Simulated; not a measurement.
# AlSiO2: one candidate of a structure search

Aim: relax a trial structure of AlSiO2 and see where it ends.

Program: an electronic-structure code. Level of theory: DFT PBE, scalar-relativistic, plane waves, PAW. These are calculated values, not measurements.

1 further run of the same task is left out (it didn't finish).

### Step 1. The system as given

Symmetry: P-3m1, No. 164, trigonal system. Conventional cell: a = 2.612 Å, b = 2.612 Å, c = 4.307 Å, α = 90.00°, β = 90.00°, γ = 120.00°. Al (site symmetry -3m) has 6 O at 1.97 Å and 2 Si at 2.15 Å as nearest neighbours. Si (site symmetry -3m) is surrounded by 6 O at 1.75 Å and 2 Al at 2.15 Å. O (site symmetry 3m) has 3 Si at 1.75 Å and 3 Al at 1.97 Å as nearest neighbours.

Coordinates:

```
CELL_PARAMETERS angstrom
2.61239 0.00000 0.00000
-1.30619 2.26239 0.00000
0.00000 0.00000 4.30658
ATOMIC_POSITIONS crystal
Al 0.00000 0.00000 0.50000
Si 0.00000 0.00000 0.00000
O 0.66667 0.33333 0.20573
O 0.33333 0.66667 0.79427
```

The cell is invented: Al between sheets of the NiO2 type, stage 1 (P-3m1, No. 164). Lengths come from tabulated atomic sizes and are only a guess.

### Step 2. The guess as it stands, on a coarse mesh

input.yaml

```yaml
crystal:
  lattice:
    - [2.61238745, 0.0, 0.0]
    - [-1.30619372, 2.26239389, 0.0]
    - [0.0, 0.0, 4.30657842]
  atoms:
    - { symbol: Al, position: [0.0, 0.0, 0.5] }
    - { symbol: Si, position: [0.0, 0.0, 0.0] }
    - { symbol: O, position: [0.66666667, 0.33333333, 0.20572968] }
    - { symbol: O, position: [0.33333333, 0.66666667, 0.79427032] }
basis:
  ecutwfc: 420
kpoints:
  mp_grid: { grid: [6, 6, 4] }
hamiltonian:
  xc: pbe
scf:
  occupations: { method: gaussian, width: 0.1 }
  lower_state_search: "off"
output:
  forces: true
  stress: true
  eigenvalues: true
```

The run is started by

```
$ dft run input.yaml --threads 1 --pin off --max-ram 2048MiB --backend cpu --events-out ev --progress --plain --runs-dir out
```

What it wrote, cut to the lines that bear on the results:

```text
[...]
SCF converged after 7 iterations
Free energy (F): -2294.580795 eV
[...]
E sigma→0 (E₀):  -2294.574973 eV
Entropy (-TS):   -0.011644 eV (-2.911 meV/atom)
Fermi energy:    22.324624 eV
[...]
--- Forces (eV/Å), atoms counted from 1 ---
  atom   1  Al     0.00000000    -0.00000000     0.00000000
  atom   2  Si     0.00000000     0.00000000     0.00000000
  atom   3  O      0.00000000     0.00000000    -2.19655492
  atom   4  O     -0.00000000    -0.00000000     2.19655492
[...]
--- Stress (GPa, compression-positive) ---
      211.986419      -0.000000      -0.000000
       -0.000000     211.986419      -0.000000
        0.000000      -0.000000     302.507649
  P = ⅓ Tr σ = 242.1602 GPa (2421.602 kbar)
--- Band table (eV; the first three rows and the last of 24) ---
  k-point 0: bands = ["-9.2954", "-5.3641", "4.4696", "10.3989", "10.3989", "11.6710", "11.6710", "11.9510", "18.3206", "20.3157", "23.2426", "27.6686", "27.6686", "29.2304"]
[...]
```

It took 1.5 s on 1 thread of Intel Xeon Platinum 8488C (Sapphire Rapids), shared host; peak memory 0.32 GiB.

The probe gives pressure 242.2 GPa, largest force 2.20 eV/Å, gap on this mesh none (metal). A guess like this is first relaxed loosely on the coarse mesh.

### Step 3. Spin check on a coarse mesh

Edit input.yaml of step 2 so:

```diff
@@ -8,4 +8,4 @@
     - { symbol: Si, position: [0.0, 0.0, 0.0] }
-    - { symbol: O, position: [0.66666667, 0.33333333, 0.20572968] }
-    - { symbol: O, position: [0.33333333, 0.66666667, 0.79427032] }
+    - { symbol: O, position: [0.66666667, 0.33333333, 0.20572968], spin: 1.0 }
+    - { symbol: O, position: [0.33333333, 0.66666667, 0.79427032], spin: 1.0 }
 basis:
@@ -23 +23,4 @@
   eigenvalues: true
+  populations: true
+magnetization:
+  spin_polarized: true
```

The run is started by

```
$ dft run input.yaml --threads 1 --pin off --max-ram 2048MiB --backend cpu --events-out ev --progress --plain --runs-dir out
```

What it wrote, cut to the lines that bear on the results:

```text
[...]
SCF converged after 18 iterations
Magnetization: 0.1250 μB (9.5625 up, 9.4375 down)
Absolute magnetization: 0.1250 μB (∫|ρ↑−ρ↓|, with the PAW one-centre terms)
Spin contamination: 0.0007 ħ² per cell (⟨S²⟩ above its minimum at these occupations)
[...]
--- Band table (eV; the first three rows and the last of 48) ---
  k-point 0 ↑: bands = ["-9.3069", "-5.3728", "4.4329", "10.3888", "10.3888", "11.6620", "11.6620", "11.9400", "18.2812", "20.2983", "23.1934", "27.6558", "27.6558", "29.2172", "29.2172"]
[...]
--- Löwdin populations: 4 sites ---
  site symbol       q [e]    m [muB]
     0     Al      2.3310     0.0786
     1     Si      2.7344     0.0054
     2      O      6.6871     0.0099
     3      O      6.6871     0.0099
  spilling = 0.029496 (of n_electrons = 19.000000)
```

Wall time 3.7 s (1 thread of Intel Xeon Platinum 8488C (Sapphire Rapids), shared host); peak memory 0.32 GiB.

Site by site:

| atom | moment in the atom's sphere (μB) | Löwdin electrons |
| --- | --- | --- |
| Al1 | 0.02 | 2.33 |
| Si2 | 0.00 | 2.73 |
| O3 | 0.01 | 6.69 |
| O4 | 0.01 | 6.69 |

The Löwdin counts miss 0.56 of the 19 electrons, which the atomic orbitals do not span, so they are no charges.

The same cell is solved with trial moments on O. The largest site moment that stays is 0.02 μB and the cell's total 0.13 μB. The workflow keeps spin only above 0.25 μB on a site, so the next run goes without spin.

[end of part 1 of 3]
